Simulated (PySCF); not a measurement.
# CH8F3NSi3: a tour of settings, part 3 of 3

PySCF 2.14.0. Atoms count from 0. The steps go on from the part before.

### 6 Spin-spin couplings: wB97X-D/def2-SVP

The job: settings as JSON, then the geometry in Å.

```
{"job": {"kind": "j", "xc": "wB97X-D", "basis": "def2-SVP", "grid": 1}, "charge": 0, "multiplicity": 1}
N     -0.946457    -0.479337     1.598782
Si     0.021847    -0.024070     0.238432
Si     1.585229    -1.720655    -0.086172
Si     0.503758     2.260518     0.043349
C     -1.357073    -0.301703    -1.125006
F     -2.510281     0.348032    -0.841600
F     -1.697332    -1.594338    -1.306760
F     -0.972455     0.151796    -2.342520
H     -1.920380    -0.220489     1.645358
H     -0.554545    -0.509098     2.525305
H      1.376859    -2.888849     0.773288
H      1.648674    -2.193563    -1.469653
H      2.906692    -1.178110     0.255890
H      1.954122     2.457902     0.149631
H     -0.100107     3.031680     1.138845
H      0.053851     2.869228    -1.208581
```

With the program's defaults for keys left out, this is: wB97X-D/def2-SVP indirect spin-spin coupling, non-relativistic, gas phase.

Log:

```text
final grid: 65216 points
cycle   1  E = -1264.7885797874  dE =  6.681e-01  |g| = 1.003e+00  |ddm| = 3.772e+00
cycle   2  E = -1264.7588904635  dE =  2.969e-02  |g| = 1.164e+00  |ddm| = 1.453e+00
cycle   3  E = -1264.9848180148  dE = -2.259e-01  |g| = 4.488e-02  |ddm| = 7.683e-01
cycle   4  E = -1264.9853801268  dE = -5.621e-04  |g| = 2.069e-02  |ddm| = 7.431e-02
cycle   5  E = -1264.9854762365  dE = -9.611e-05  |g| = 8.948e-03  |ddm| = 2.899e-02
cycle   6  E = -1264.9854949518  dE = -1.872e-05  |g| = 1.214e-03  |ddm| = 9.932e-03
cycle   7  E = -1264.9854956746  dE = -7.229e-07  |g| = 3.645e-04  |ddm| = 3.185e-03
cycle   8  E = -1264.9854957329  dE = -5.830e-08  |g| = 1.126e-04  |ddm| = 8.881e-04
cycle   9  E = -1264.9854957372  dE = -4.287e-09  |g| = 5.525e-05  |ddm| = 2.328e-04
cycle  10  E = -1264.9854957380  dE = -8.108e-10  |g| = 1.458e-05  |ddm| = 8.663e-05
converged SCF energy = -1264.9854957380

Indirect spin-spin couplings (Hz)
  i      j    bonds     total        FC       PSO       DSO        SD
  0 N    1 Si   1     21.933    23.548    -1.950     0.055     0.281
  0 N    2 Si   2      7.027     7.077    -0.073     0.001     0.022
  0 N    3 Si   2      2.456     2.368    -0.117    -0.005     0.211
  0 N    4 C    2     -4.252    -4.244     0.027    -0.043     0.009
  0 N    5 F    3      2.405     2.198     0.228    -0.071     0.050
  0 N    6 F    3      1.580     1.527     0.075    -0.044     0.021
  0 N    7 F    3     -9.454    -9.578     0.032     0.118    -0.027
  0 N    8 H    1    -93.162   -90.052    -2.488    -0.394    -0.229
  0 N    9 H    1    -92.730   -89.385    -2.720    -0.366    -0.260
  0 N   10 H    3     -1.033    -1.000     0.023    -0.055    -0.001
  0 N   11 H    3     -3.495    -3.596    -0.004     0.110    -0.004
  0 N   12 H    3     -0.854    -0.910    -0.024     0.073     0.007
  0 N   13 H    3     -0.401    -0.472    -0.011     0.091    -0.009
  0 N   14 H    3     -0.478    -0.466     0.018    -0.029    -0.001
  0 N   15 H    3     -0.623    -0.712    -0.014     0.108    -0.005
  1 Si   2 Si   1     86.588    84.735    -0.668     0.064     2.458
  1 Si   3 Si   1     72.394    70.575    -0.558     0.064     2.313
  1 Si   4 C    1    -94.502   -93.213     0.646    -0.232    -1.703
  1 Si   5 F    2    -46.541   -46.331     1.954    -0.092    -2.072
  1 Si   6 F    2    -49.956   -49.407     1.998    -0.088    -2.458
  1 Si   7 F    2    -79.608   -79.829     1.590    -0.114    -1.255
  1 Si   8 H    2      0.377    -0.350     0.493     0.209     0.025
  1 Si   9 H    2     -3.170    -3.550     0.360     0.235    -0.215
  1 Si  10 H    2     -2.849    -2.885     0.036     0.061    -0.060
  1 Si  11 H    2     -6.445    -6.426     0.010     0.042    -0.072
  1 Si  12 H    2     -6.429    -6.366     0.046    -0.006    -0.103
  1 Si  13 H    2     -6.257    -6.196     0.029     0.004    -0.095
  1 Si  14 H    2     -3.934    -3.932     0.032     0.033    -0.067
  1 Si  15 H    2     -4.911    -4.896    -0.003     0.051    -0.062
  2 Si   3 Si   2     18.328    18.579    -0.093    -0.010    -0.147
  2 Si   4 C    2     -0.719    -0.736     0.011    -0.041     0.047
  2 Si   5 F    3     -9.279    -9.428    -0.255     0.182     0.222
  2 Si   6 F    3     -3.660    -3.760     0.175    -0.095     0.020
  2 Si   7 F    3      0.740     1.091    -0.228    -0.008    -0.116
  2 Si   8 H    3     -5.450    -5.550    -0.178     0.273     0.004
  2 Si   9 H    3      0.374     0.328    -0.050     0.034     0.062
  2 Si  10 H    1   -170.597  -170.604     0.540    -0.212    -0.321
  2 Si  11 H    1   -164.662  -164.620     0.504    -0.225    -0.321
  2 Si  12 H    1   -141.955  -141.854     0.372    -0.212    -0.261
  2 Si  13 H    3      1.247     1.257    -0.012    -0.029     0.031
  2 Si  14 H    3     -3.497    -3.607    -0.061     0.169     0.002
  2 Si  15 H    3     -3.074    -3.170    -0.055     0.122     0.029
  3 Si   4 C    2     -7.024    -7.052     0.005    -0.045     0.069
  3 Si   5 F    3      0.958     1.096    -0.018    -0.049    -0.071
  3 Si   6 F    3    -13.240   -13.320    -0.413     0.186     0.306
  3 Si   7 F    3     -1.753    -1.553    -0.002    -0.085    -0.113
  3 Si   8 H    3      1.843     1.787    -0.055     0.070     0.041
  3 Si   9 H    3      1.508     1.429    -0.067     0.091     0.056
  3 Si  10 H    3     -3.129    -3.232    -0.071     0.183    -0.010
  3 Si  11 H    3     -1.984    -2.055    -0.053     0.096     0.028
  3 Si  12 H    3      1.226     1.244    -0.018    -0.028     0.028
  3 Si  13 H    1   -146.141  -146.064     0.400    -0.210    -0.268
  3 Si  14 H    1   -156.810  -156.779     0.457    -0.212    -0.275
  3 Si  15 H    1   -165.745  -165.705     0.518    -0.229    -0.328
  4 C    5 F    1   -443.520  -427.310   -25.147     1.518     7.418
  4 C    6 F    1   -443.059  -424.245   -27.176     1.513     6.849
  4 C    7 F    1   -417.670  -402.886   -24.531     1.510     8.237
  4 C    8 H    3      2.636     2.415    -0.195     0.416         -
  4 C    9 H    3     11.102    11.178     0.235    -0.311         -
  4 C   10 H    3      0.375     0.420    -0.017    -0.028         -
  4 C   11 H    3      1.420     1.291    -0.100     0.230         -
  4 C   12 H    3      5.982     6.119     0.021    -0.158         -
  4 C   13 H    3      6.675     6.807     0.012    -0.145         -
  4 C   14 H    3      0.670     0.723    -0.014    -0.039         -
  4 C   15 H    3     -0.162    -0.295    -0.104     0.238         -
  5 F    6 F    2    380.427   333.243    -3.367     0.103    50.448
  5 F    7 F    2    413.282   346.032    13.077     0.122    54.050
  5 F    8 H    4      0.425    -0.188    -1.235     1.961    -0.113
  5 F    9 H    4     -1.790    -1.436     0.934    -1.237    -0.051
  5 F   10 H    4      1.547     1.895     0.543    -0.827    -0.065
  5 F   11 H    4     -1.622    -1.215     0.440    -0.871     0.023
  5 F   12 H    4      3.583     4.089     0.530    -1.084     0.047
  5 F   13 H    4     -0.631    -0.000     0.461    -1.025    -0.068
  5 F   14 H    4      0.399     0.399    -0.119     0.141    -0.022
  5 F   15 H    4      1.120     0.600     0.063     0.517    -0.060
  6 F    7 F    2    398.105   336.863     8.447     0.099    52.696
  6 F    8 H    4      0.551     0.007     0.425     0.304    -0.184
  6 F    9 H    4     -1.020    -0.656     0.927    -1.189    -0.102
  6 F   11 H    4      2.484     2.006    -0.332     0.823    -0.012
  6 F   12 H    4      1.318     1.997     0.353    -0.979    -0.054
  6 F   13 H    4      2.825     3.347     0.503    -1.013    -0.012
  6 F   14 H    4      1.894     2.379     0.565    -0.995    -0.055
  6 F   15 H    4     -1.794    -1.408     0.444    -0.853     0.023
  7 F    8 H    4     -1.255    -0.679     0.474    -1.084     0.034
  7 F    9 H    4      7.222     7.584     1.018    -1.653     0.273
  7 F   10 H    4     -0.427    -0.055     0.514    -0.831    -0.055
  7 F   11 H    4      0.902     0.320    -0.079     0.696    -0.034
  7 F   12 H    4     -0.610    -0.254     0.218    -0.534    -0.040
  7 F   13 H    4     -0.534    -0.154     0.066    -0.424    -0.022
  7 F   14 H    4      1.644     2.054     0.376    -0.716    -0.070
  7 F   15 H    4      6.676     6.078    -0.693     1.235     0.056
  8 H    9 H    2     -6.732    -7.039     4.531    -4.224         -
  8 H   10 H    4     -0.457    -0.199     0.632    -0.890         -
  8 H   11 H    4      1.060     1.791     0.608    -1.338         -
  8 H   12 H    4     -0.830    -0.066     0.716    -1.480         -
  8 H   13 H    4     -0.848    -0.076     0.470    -1.242         -
  8 H   14 H    4      0.275     0.033    -0.135     0.377         -
  8 H   15 H    4     -0.859    -0.402     0.215    -0.671         -
  9 H   10 H    4      0.353     0.025    -0.155     0.483         -
  9 H   11 H    4     -0.943    -0.058     0.475    -1.360         -
  9 H   12 H    4     -0.366    -0.161     0.039    -0.244         -
  9 H   13 H    4     -0.543    -0.195     0.147    -0.495         -
  9 H   14 H    4      0.195     0.026    -0.030     0.198         -
  9 H   15 H    4     -1.083    -0.258     0.506    -1.331         -
 10 H   11 H    2     -2.288    -1.021     0.484    -1.752         -
 10 H   12 H    2     -3.202    -1.998     0.512    -1.716         -
 10 H   13 H    4     -0.467     0.037     0.190    -0.694         -
 10 H   14 H    4      0.798     1.357     0.260    -0.819         -
 10 H   15 H    4     -0.595     0.138     0.319    -1.051         -
 11 H   12 H    2     -4.761    -3.517     0.503    -1.747         -
 11 H   13 H    4     -0.302    -0.094     0.073    -0.280         -
 11 H   14 H    4     -0.837    -0.116     0.303    -1.024         -
 11 H   15 H    4      0.376     0.599     0.122    -0.345         -
 12 H   13 H    4      0.891     0.270    -0.296     0.918         -
 12 H   14 H    4     -0.490    -0.096     0.147    -0.541         -
 12 H   15 H    4     -0.510    -0.136     0.136    -0.511         -
 13 H   14 H    2     -4.485    -3.305     0.511    -1.691         -
 13 H   15 H    2     -3.791    -2.505     0.499    -1.785         -
 14 H   15 H    2     -2.506    -1.292     0.469    -1.682         -
```

Run time: 95 s. Hardware: 1 thread of Arm Neoverse V1, shared host; peak memory 1 GiB.

This basis has no tight s functions, so the Fermi-contact terms are rough.

In short: J(C4,F5) -434.7 Hz, J(F5,F6) 397.3 Hz, J(Si2,H10) -157.7 Hz (means over like pairs).

### 7 Comparing the runs: spin-spin couplings

Couplings (Hz), each a mean over the pairs like the one named, with basis size and wall time:

| run | C4–F5 | F5–F6 | Si2–H10 | Si1–C4 | N0–H8 | Si1–Si2 | Si1–F5 | functions | time |
| --- | --- | --- | --- | --- | --- | --- | --- | --- | --- |
| PBE0/6-31G* in chloroform | -297.6 | 153.1 | -173.9 | -75.7 | -74.5 | 77.7 | -40.7 | 140 | 63 s |
| wB97X-D/def2-SVP | -434.7 | 397.3 | -157.7 | -94.5 | -92.9 | 79.5 | -58.7 | 164 | 95 s |

### 8 What came out

This closing draws on all 3 parts.

| quantity | value |
| --- | --- |
| largest coupling of the table (PBE0/6-31G*) | ¹J(C,F) C4–F5, -297.6 Hz (mean over like pairs) |
| lowest singlet (WP04/def2-SVPD) | 4.97 eV (249 nm), f = 0.010 |
| brightest single state of those computed | state 9, 7.44 eV, f = 0.254 |
| lowest triplet | 4.58 eV |
| range of J(C4,F5), mean over like pairs | -434.7 to -297.6 Hz |
| property runs in this session | 5, of which 1 failed and 1 gave unsound results |

In words: Single values in the summary come from the first sound run of each kind (PBE0/6-31G*; WP04/def2-SVPD), which need not be the best level. Of the pairs tabulated at PBE0/6-31G*, C4–F5 (mean over like pairs) couples most strongly (-297.6 Hz; Fermi contact -279.8 Hz). Density functionals describe couplings to fluorine poorly, F–F couplings above all, so those rows are rough. The first singlet state (HOMO→LUMO 0.97) lies at 4.97 eV and is weak; of the 12 states computed, the strongest absorption comes from state 9 at 7.44 eV. The lowest triplet lies 0.39 eV below the lowest singlet (triplets in Tamm-Dancoff, singlets in full TDDFT). The coupling C4–F5, as a mean over pairs of its kind, runs from -434.7 Hz (wB97X-D/def2-SVP) to -297.6 Hz (PBE0/6-31G* in chloroform). Couplings from bases without tight functions are rough.
